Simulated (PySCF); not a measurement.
# CH8B2N2: spin-spin couplings at several levels of theory, part 3 of 4

PySCF 2.14.0. Atoms count from 0.

## (8) J couplings: CAM-B3LYP/pcJ-1

The job: settings as JSON, then the geometry in Å.

```
{"job": {"kind": "j", "xc": "CAM-B3LYP", "basis": "pcJ-1"}, "charge": 0, "multiplicity": 1}
B     -1.858086     1.205964     0.577591
N     -1.041425     0.078327     0.373146
C     -1.584030    -1.264172     0.479124
B      0.368327     0.231519     0.050690
N      1.197123    -0.876862    -0.156514
H     -3.030045     1.045493     0.843065
H     -1.381753     2.311747     0.485655
H     -1.085592    -1.838306     1.279089
H     -1.458298    -1.824874    -0.463438
H     -2.656948    -1.226624     0.708897
H      0.835425     1.340243    -0.040871
H      0.901131    -1.841868    -0.095799
H      2.176801    -0.768235    -0.376421
```

With the program's defaults for keys left out, this is: CAM-B3LYP/pcJ-1 indirect spin-spin coupling, non-relativistic, gas phase.

The log of the run:

```text
coarse grid: 10344 points
cycle   1  E = -202.0561523218  dE =  3.901e-01  |g| = 4.032e-01  |ddm| = 2.616e+00
cycle   2  E = -202.0655289985  dE = -9.377e-03  |g| = 3.902e-01  |ddm| = 4.875e-01
cycle   3  E = -202.0946183835  dE = -2.909e-02  |g| = 5.362e-02  |ddm| = 2.296e-01
cycle   4  E = -202.0952062095  dE = -5.878e-04  |g| = 1.735e-02  |ddm| = 4.239e-02
cycle   5  E = -202.0952662467  dE = -6.004e-05  |g| = 6.048e-03  |ddm| = 1.380e-02
cycle   6  E = -202.0952729515  dE = -6.705e-06  |g| = 1.688e-03  |ddm| = 4.107e-03
final grid: 98584 points
cycle   7  E = -202.1280950153  dE = -6.767e-05  |g| = 5.783e-03  |ddm| = 1.260e-02
cycle   8  E = -202.1280935564  dE =  1.459e-06  |g| = 6.389e-03  |ddm| = 5.884e-03
cycle   9  E = -202.1281013807  dE = -7.824e-06  |g| = 3.201e-04  |ddm| = 3.126e-03
cycle  10  E = -202.1281013976  dE = -1.691e-08  |g| = 1.734e-04  |ddm| = 3.013e-04
cycle  11  E = -202.1281014044  dE = -6.793e-09  |g| = 2.626e-05  |ddm| = 1.144e-04
cycle  12  E = -202.1281014046  dE = -2.368e-10  |g| = 7.901e-06  |ddm| = 3.440e-05
converged SCF energy = -202.1281014046

Indirect spin-spin couplings (Hz)
  i      j    bonds     total        FC       PSO       DSO        SD
  0 B    1 N    1    -25.761   -28.791     3.448    -0.085    -0.334
  0 B    2 C    2      1.729     1.972    -0.140    -0.088    -0.014
  0 B    3 B    2      3.476     3.683    -0.134    -0.079     0.006
  0 B    4 N    3     -1.826    -1.603    -0.156     0.045    -0.112
  0 B    5 H    1    134.861   135.089    -1.134     0.609     0.297
  0 B    6 H    1    144.280   144.452    -1.111     0.594     0.345
  0 B    7 H    3      2.748     2.909     0.422    -0.559    -0.025
  0 B    8 H    3      2.982     3.139     0.436    -0.569    -0.024
  0 B    9 H    3      5.875     6.222    -0.330     0.032    -0.049
  0 B   10 H    3      4.254     4.451    -0.162    -0.011    -0.024
  0 B   11 H    4     -0.177    -0.187     0.478    -0.479     0.011
  0 B   12 H    4      0.255     0.266     0.496    -0.501    -0.005
  1 N    2 C    1     -9.284    -8.431    -0.011    -0.085    -0.758
  1 N    3 B    1    -24.429   -26.165     1.994    -0.117    -0.142
  1 N    4 N    2      0.218     0.418    -0.234    -0.000     0.035
  1 N    5 H    2     -1.316    -1.877     0.509     0.059    -0.007
  1 N    6 H    2     -4.410    -4.995     0.520     0.056     0.009
  1 N    7 H    2      0.273     0.440    -0.233     0.065     0.001
  1 N    8 H    2      0.267     0.435    -0.233     0.065    -0.000
  1 N    9 H    2      0.095     0.160    -0.134     0.072    -0.003
  1 N   10 H    2     -7.159    -7.481     0.275     0.032     0.015
  1 N   11 H    3     -1.436    -1.563     0.091     0.018     0.018
  1 N   12 H    3     -3.528    -3.627    -0.100     0.216    -0.017
  2 C    3 B    2      0.606     0.725    -0.030    -0.046    -0.044
  2 C    4 N    3     -1.858    -1.882     0.028    -0.005     0.000
  2 C    5 H    3      9.679     9.748    -0.064    -0.005         -
  2 C    6 H    3     10.526    10.580     0.376    -0.431         -
  2 C    7 H    1    135.849   134.404     0.740     0.705         -
  2 C    8 H    1    135.641   134.194     0.741     0.706         -
  2 C    9 H    1    142.334   141.087     0.569     0.679         -
  2 C   10 H    3      3.877     3.915     0.390    -0.427         -
  2 C   12 H    4      0.578     0.586     0.437    -0.444         -
  3 B    4 N    1    -31.587   -34.066     2.865    -0.086    -0.300
  3 B    5 H    3      6.662     6.719     0.435    -0.492     0.000
  3 B    6 H    3      6.109     6.217    -0.211     0.104    -0.002
  3 B    7 H    3      1.021     1.201    -0.048    -0.107    -0.026
  3 B    8 H    3      1.130     1.315    -0.063    -0.096    -0.026
  3 B    9 H    3      6.533     6.533     0.654    -0.665     0.012
  3 B   10 H    1    151.650   151.502    -1.149     1.002     0.296
  3 B   11 H    2     -0.943     0.244    -0.103    -0.923    -0.161
  3 B   12 H    2      2.446     3.637    -0.195    -0.874    -0.122
  4 N    5 H    4     -1.079    -1.089    -0.109     0.115     0.004
  4 N    6 H    4     -0.423    -0.414    -0.090     0.088    -0.007
  4 N    7 H    4     -0.244    -0.287     0.052    -0.046     0.037
  4 N    8 H    4     -0.287    -0.330     0.056    -0.051     0.038
  4 N    9 H    4     -0.896    -0.924    -0.133     0.148     0.013
  4 N   10 H    2     -7.795    -8.173     0.286     0.093    -0.001
  4 N   11 H    1    -83.977   -80.603    -2.760    -0.257    -0.357
  4 N   12 H    1    -87.234   -83.928    -2.737    -0.226    -0.343
  5 H    6 H    2     12.496    12.564     1.780    -1.848         -
  5 H    7 H    4     -0.680    -0.545     0.940    -1.075         -
  5 H    8 H    4     -0.630    -0.496     0.974    -1.108         -
  5 H    9 H    4     -0.496    -0.563    -1.536     1.602         -
  5 H   10 H    4      0.495     0.599     1.056    -1.160         -
  5 H   12 H    5      0.399     0.497     1.205    -1.303         -
  6 H    7 H    4     -0.535    -0.419     1.363    -1.479         -
  6 H    8 H    4     -0.444    -0.328     1.372    -1.487         -
  6 H   10 H    4      1.028     0.987    -1.093     1.134         -
  7 H    8 H    2    -12.908   -12.997     2.399    -2.310         -
  7 H    9 H    2    -14.342   -14.356     2.435    -2.421         -
  7 H   10 H    4     -0.704    -0.584     1.244    -1.364         -
  8 H    9 H    2    -14.337   -14.350     2.428    -2.416         -
  8 H   10 H    4     -0.693    -0.573     1.243    -1.364         -
  9 H   10 H    4      0.352     0.433     1.565    -1.645         -
  9 H   11 H    5     -0.275    -0.230     1.038    -1.083         -
 10 H   11 H    3     13.405    13.687     2.812    -3.093         -
 10 H   12 H    3      5.126     5.430     0.248    -0.552         -
 11 H   12 H    2     -2.715    -3.442     6.147    -5.420         -
```

Wall time 40 s (1 thread of Arm Neoverse V2, shared host); peak memory 0.99 GiB.

This run: J(B3,H10) 151.7 Hz, J(B0,H5) 139.6 Hz, J(C2,H7) 137.9 Hz (means over like pairs).

## (9) Indirect couplings: BHandHLYP/pcJ-1

Settings changed since step 8:

```diff
@@ -1,2 +1,2 @@
-{"job": {"kind": "j", "xc": "CAM-B3LYP", "basis": "pcJ-1"}, "charge": 0, "multiplicity": 1}
+{"job": {"kind": "j", "xc": "BHandHLYP", "basis": "pcJ-1"}, "charge": 0, "multiplicity": 1}
 B     -1.858086     1.205964     0.577591
```

With the program's defaults for keys left out, this is: BHandHLYP/pcJ-1 indirect spin-spin coupling, non-relativistic, gas phase.

The log of the run:

```text
coarse grid: 10344 points
cycle   1  E = -202.0604330805  dE =  3.950e-01  |g| = 3.661e-01  |ddm| = 2.610e+00
cycle   2  E = -202.0782485270  dE = -1.782e-02  |g| = 2.890e-01  |ddm| = 4.504e-01
cycle   3  E = -202.0945137119  dE = -1.627e-02  |g| = 5.984e-02  |ddm| = 1.965e-01
cycle   4  E = -202.0952307853  dE = -7.171e-04  |g| = 1.548e-02  |ddm| = 4.311e-02
cycle   5  E = -202.0952823055  dE = -5.152e-05  |g| = 4.327e-03  |ddm| = 1.218e-02
cycle   6  E = -202.0952858140  dE = -3.509e-06  |g| = 1.342e-03  |ddm| = 3.082e-03
final grid: 98584 points
cycle   7  E = -202.1165531369  dE = -3.613e-05  |g| = 4.070e-03  |ddm| = 1.159e-02
cycle   8  E = -202.1165530487  dE =  8.824e-08  |g| = 4.264e-03  |ddm| = 4.346e-03
cycle   9  E = -202.1165566396  dE = -3.591e-06  |g| = 1.831e-04  |ddm| = 2.163e-03
cycle  10  E = -202.1165566471  dE = -7.470e-09  |g| = 1.157e-04  |ddm| = 2.197e-04
cycle  11  E = -202.1165566503  dE = -3.178e-09  |g| = 1.792e-05  |ddm| = 8.178e-05
cycle  12  E = -202.1165566504  dE = -1.130e-10  |g| = 5.485e-06  |ddm| = 2.108e-05
converged SCF energy = -202.1165566504

Indirect spin-spin couplings (Hz)
  i      j    bonds     total        FC       PSO       DSO        SD
  0 B    1 N    1    -29.496   -32.396     3.311    -0.084    -0.326
  0 B    2 C    2      0.554     0.785    -0.128    -0.088    -0.014
  0 B    3 B    2      2.398     2.621    -0.135    -0.079    -0.008
  0 B    4 N    3     -1.806    -1.612    -0.142     0.045    -0.097
  0 B    5 H    1    144.486   144.721    -1.089     0.599     0.255
  0 B    6 H    1    153.898   154.078    -1.066     0.584     0.302
  0 B    7 H    3      3.143     3.297     0.430    -0.560    -0.025
  0 B    8 H    3      3.377     3.527     0.444    -0.570    -0.024
  0 B    9 H    3      5.898     6.226    -0.314     0.031    -0.045
  0 B   10 H    3      4.185     4.380    -0.159    -0.012    -0.025
  0 B   11 H    4     -0.212    -0.222     0.477    -0.479     0.012
  0 B   12 H    4      0.262     0.280     0.491    -0.502    -0.006
  1 N    2 C    1    -13.150   -12.399     0.060    -0.085    -0.726
  1 N    3 B    1    -28.016   -29.732     1.976    -0.116    -0.144
  1 N    4 N    2      0.296     0.487    -0.228    -0.000     0.037
  1 N    5 H    2     -1.115    -1.661     0.496     0.059    -0.009
  1 N    6 H    2     -4.117    -4.684     0.506     0.056     0.006
  1 N    7 H    2      0.752     0.915    -0.228     0.065    -0.001
  1 N    8 H    2      0.742     0.907    -0.228     0.065    -0.002
  1 N    9 H    2      0.546     0.609    -0.132     0.073    -0.003
  1 N   10 H    2     -7.150    -7.475     0.278     0.032     0.014
  1 N   11 H    3     -1.363    -1.487     0.088     0.018     0.018
  1 N   12 H    3     -3.682    -3.781    -0.103     0.216    -0.014
  2 C    3 B    2     -0.337    -0.220    -0.026    -0.046    -0.046
  2 C    4 N    3     -1.774    -1.795     0.025    -0.005     0.001
  2 C    5 H    3      9.595     9.661    -0.061    -0.005         -
  2 C    6 H    3     10.949    11.002     0.378    -0.431         -
  2 C    7 H    1    149.439   148.044     0.699     0.697         -
  2 C    8 H    1    149.253   147.855     0.699     0.698         -
  2 C    9 H    1    155.699   154.482     0.547     0.671         -
  2 C   10 H    3      4.339     4.377     0.391    -0.428         -
  2 C   12 H    4      0.562     0.568     0.438    -0.445         -
  3 B    4 N    1    -35.305   -37.695     2.764    -0.086    -0.288
  3 B    5 H    3      6.929     6.985     0.437    -0.493    -0.001
  3 B    6 H    3      6.091     6.205    -0.215     0.103    -0.003
  3 B    7 H    3      1.162     1.339    -0.044    -0.108    -0.025
  3 B    8 H    3      1.268     1.448    -0.059    -0.096    -0.025
  3 B    9 H    3      6.875     6.875     0.655    -0.666     0.011
  3 B   10 H    1    160.731   160.613    -1.129     0.991     0.256
  3 B   11 H    2     -1.916    -0.782    -0.039    -0.926    -0.168
  3 B   12 H    2      1.402     2.544    -0.135    -0.877    -0.129
  4 N    5 H    4     -1.054    -1.064    -0.108     0.115     0.004
  4 N    6 H    4     -0.380    -0.374    -0.087     0.088    -0.007
  4 N    7 H    4     -0.232    -0.273     0.050    -0.046     0.037
  4 N    8 H    4     -0.272    -0.313     0.054    -0.051     0.038
  4 N    9 H    4     -0.892    -0.920    -0.133     0.148     0.014
  4 N   10 H    2     -7.507    -7.877     0.278     0.093    -0.002
  4 N   11 H    1    -91.184   -87.825    -2.755    -0.255    -0.349
  4 N   12 H    1    -94.192   -90.889    -2.745    -0.225    -0.334
  5 H    6 H    2     13.158    13.232     1.784    -1.858         -
  5 H    7 H    4     -0.671    -0.536     0.942    -1.078         -
  5 H    8 H    4     -0.620    -0.485     0.976    -1.111         -
  5 H    9 H    4     -0.586    -0.656    -1.533     1.603         -
  5 H   10 H    4      0.496     0.602     1.056    -1.162         -
  5 H   12 H    5      0.435     0.536     1.205    -1.305         -
  6 H    7 H    4     -0.552    -0.435     1.365    -1.481         -
  6 H    8 H    4     -0.454    -0.339     1.374    -1.490         -
  6 H    9 H    4     -0.173    -0.023     1.149    -1.300         -
  6 H   10 H    4      1.024     0.983    -1.091     1.132         -
  7 H    8 H    2    -15.466   -15.543     2.405    -2.328         -
  7 H    9 H    2    -17.144   -17.147     2.441    -2.438         -
  7 H   10 H    4     -0.780    -0.659     1.244    -1.366         -
  8 H    9 H    2    -17.151   -17.152     2.434    -2.433         -
  8 H   10 H    4     -0.769    -0.647     1.244    -1.366         -
  9 H   10 H    4      0.401     0.483     1.566    -1.648         -
  9 H   11 H    5     -0.356    -0.310     1.038    -1.083         -
 10 H   11 H    3     14.309    14.584     2.823    -3.099         -
 10 H   12 H    3      5.171     5.471     0.258    -0.558         -
 11 H   12 H    2     -5.097    -5.825     6.173    -5.444         -
```

Run time: 32 s. Hardware: 1 thread of Arm Neoverse V2, shared host; peak memory 0.93 GiB.

Key values: J(B3,H10) 160.7 Hz, J(C2,H7) 151.5 Hz, J(B0,H5) 149.2 Hz (means over like pairs).

## (10) Spin-spin couplings: B3LYP/pcJ-0

Settings changed since step 9:

```diff
@@ -1,2 +1,2 @@
-{"job": {"kind": "j", "xc": "BHandHLYP", "basis": "pcJ-1"}, "charge": 0, "multiplicity": 1}
+{"job": {"kind": "j", "xc": "B3LYP", "basis": "pcJ-0"}, "charge": 0, "multiplicity": 1}
 B     -1.858086     1.205964     0.577591
```

Level: B3LYP/pcJ-0 indirect spin-spin coupling, non-relativistic, gas phase.

The log of the run:

```text
coarse grid: 10344 points
cycle   1  E = -201.8720132303  dE =  5.565e-02  |g| = 4.678e-01  |ddm| = 3.359e+00
cycle   2  E = -201.8421669454  dE =  2.985e-02  |g| = 6.059e-01  |ddm| = 9.888e-01
cycle   3  E = -201.9230032724  dE = -8.084e-02  |g| = 7.898e-02  |ddm| = 5.486e-01
cycle   4  E = -201.9244915102  dE = -1.488e-03  |g| = 2.729e-02  |ddm| = 9.739e-02
cycle   5  E = -201.9246334743  dE = -1.420e-04  |g| = 1.025e-02  |ddm| = 2.580e-02
cycle   6  E = -201.9246583883  dE = -2.491e-05  |g| = 1.385e-03  |ddm| = 1.048e-02
cycle   7  E = -201.9246588363  dE = -4.480e-07  |g| = 4.960e-04  |ddm| = 1.858e-03
final grid: 98584 points
cycle   8  E = -201.9220933342  dE = -3.492e-05  |g| = 5.048e-03  |ddm| = 1.415e-02
cycle   9  E = -201.9220894779  dE =  3.856e-06  |g| = 6.115e-03  |ddm| = 8.686e-03
cycle  10  E = -201.9220976816  dE = -8.204e-06  |g| = 9.156e-04  |ddm| = 5.649e-03
cycle  11  E = -201.9220978426  dE = -1.610e-07  |g| = 3.590e-04  |ddm| = 9.073e-04
cycle  12  E = -201.9220978704  dE = -2.783e-08  |g| = 5.682e-05  |ddm| = 2.891e-04
cycle  13  E = -201.9220978712  dE = -7.823e-10  |g| = 1.534e-05  |ddm| = 6.503e-05
converged SCF energy = -201.9220978712

Indirect spin-spin couplings (Hz)
  i      j    bonds     total        FC       PSO       DSO        SD
  0 B    1 N    1    -16.989   -20.047     3.500    -0.092    -0.349
  0 B    2 C    2     -0.090     0.187    -0.186    -0.084    -0.007
  0 B    3 B    2      0.015     0.259    -0.167    -0.075    -0.002
  0 B    4 N    3     -1.602    -1.371    -0.150     0.044    -0.125
  0 B    5 H    1    124.760   125.037    -1.125     0.701     0.146
  0 B    6 H    1    133.887   134.127    -1.118     0.687     0.191
  0 B    7 H    3      2.759     3.140     0.180    -0.542    -0.020
  0 B    8 H    3      2.950     3.330     0.190    -0.552    -0.019
  0 B    9 H    3      4.624     4.959    -0.333     0.041    -0.042
  0 B   10 H    3      3.239     3.431    -0.168    -0.003    -0.020
  0 B   11 H    4     -0.382    -0.191     0.279    -0.469    -0.001
  0 B   12 H    4     -0.223    -0.017     0.294    -0.490    -0.010
  1 N    2 C    1     -3.930    -3.277     0.088    -0.091    -0.650
  1 N    3 B    1    -17.007   -18.727     1.973    -0.122    -0.130
  1 N    4 N    2     -0.135     0.071    -0.237    -0.000     0.031
  1 N    5 H    2     -0.431    -1.047     0.559     0.049     0.008
  1 N    6 H    2     -3.352    -3.982     0.557     0.047     0.026
  1 N    7 H    2      0.297     0.463    -0.209     0.053    -0.010
  1 N    8 H    2      0.296     0.462    -0.208     0.053    -0.010
  1 N    9 H    2      0.146     0.166    -0.080     0.060    -0.001
  1 N   10 H    2     -5.785    -6.114     0.284     0.025     0.020
  1 N   11 H    3     -1.512    -1.663     0.119     0.014     0.019
  1 N   12 H    3     -3.208    -3.400    -0.013     0.209    -0.004
  2 C    3 B    2     -0.496    -0.369    -0.051    -0.042    -0.034
  2 C    4 N    3     -1.367    -1.396     0.033    -0.005     0.001
  2 C    5 H    3      9.042     9.121    -0.080     0.001         -
  2 C    6 H    3     10.060    10.265     0.214    -0.420         -
  2 C    7 H    1    118.258   116.788     0.658     0.812         -
  2 C    8 H    1    118.068   116.596     0.658     0.813         -
  2 C    9 H    1    123.515   122.271     0.459     0.784         -
  2 C   10 H    3      3.514     3.694     0.237    -0.417         -
  2 C   12 H    4      0.239     0.423     0.247    -0.431         -
  3 B    4 N    1    -22.845   -25.446     3.013    -0.093    -0.320
  3 B    5 H    3      6.500     6.731     0.247    -0.479     0.002
  3 B    6 H    3      4.801     4.853    -0.165     0.109     0.003
  3 B    7 H    3      0.795     1.011    -0.098    -0.095    -0.022
  3 B    8 H    3      0.872     1.087    -0.109    -0.084    -0.022
  3 B    9 H    3      5.449     5.693     0.394    -0.647     0.009
  3 B   10 H    1    143.385   143.141    -0.969     1.082     0.131
  3 B   11 H    2     -1.927    -0.380    -0.544    -0.866    -0.137
  3 B   12 H    2      1.559     3.095    -0.613    -0.820    -0.104
  4 N    5 H    4     -0.822    -0.871    -0.070     0.113     0.006
  4 N    6 H    4     -0.397    -0.415    -0.066     0.086    -0.003
  4 N    7 H    4     -0.175    -0.218     0.056    -0.046     0.033
  4 N    8 H    4     -0.212    -0.253     0.058    -0.052     0.034
  4 N    9 H    4     -0.679    -0.768    -0.071     0.144     0.016
  4 N   10 H    2     -6.241    -6.715     0.374     0.084     0.015
  4 N   11 H    1    -69.556   -66.647    -2.453    -0.347    -0.109
  4 N   12 H    1    -72.011   -69.172    -2.427    -0.317    -0.095
  5 H    6 H    2      9.158     9.807     1.042    -1.691         -
  5 H    7 H    4     -1.174    -0.681     0.539    -1.033         -
  5 H    8 H    4     -1.136    -0.633     0.562    -1.065         -
  5 H    9 H    4     -0.189    -0.685    -1.084     1.580         -
  5 H   11 H    5     -0.360     0.043     0.579    -0.981         -
  6 H    7 H    4     -1.154    -0.544     0.830    -1.440         -
  6 H    8 H    4     -1.072    -0.460     0.836    -1.448         -
  6 H    9 H    4     -0.681    -0.129     0.706    -1.257         -
  6 H   10 H    4      0.910     0.564    -0.782     1.127         -
  6 H   11 H    5     -0.424     0.112     0.692    -1.229         -
  6 H   12 H    5     -0.375     0.028     0.500    -0.902         -
  7 H    8 H    2    -11.859   -11.137     1.324    -2.046         -
  7 H    9 H    2    -13.535   -12.661     1.294    -2.168         -
  7 H   10 H    4     -1.148    -0.585     0.764    -1.327         -
  7 H   11 H    5      0.576    -0.196    -1.224     1.996         -
  7 H   12 H    5     -0.536     0.146     0.720    -1.402         -
  8 H    9 H    2    -13.536   -12.662     1.289    -2.163         -
  8 H   10 H    4     -1.140    -0.577     0.764    -1.327         -
  8 H   11 H    5      0.587    -0.223    -1.269     2.079         -
  8 H   12 H    5     -0.535     0.148     0.724    -1.407         -
  9 H   10 H    4     -0.238     0.384     0.985    -1.607         -
  9 H   11 H    5     -0.592    -0.238     0.698    -1.052         -
  9 H   12 H    5     -0.660     0.098     1.041    -1.799         -
 10 H   11 H    3     11.956    13.437     1.503    -2.985         -
 10 H   12 H    3      4.774     5.318    -0.064    -0.479         -
 11 H   12 H    2     -3.129    -1.604     3.458    -4.983         -
```

It took 8.2 s on 1 thread of Arm Neoverse V2, shared host; peak memory 0.55 GiB.

In short: J(B3,H10) 143.4 Hz, J(B0,H5) 129.3 Hz, J(C2,H7) 119.9 Hz (means over like pairs).

[end of part 3 of 4]
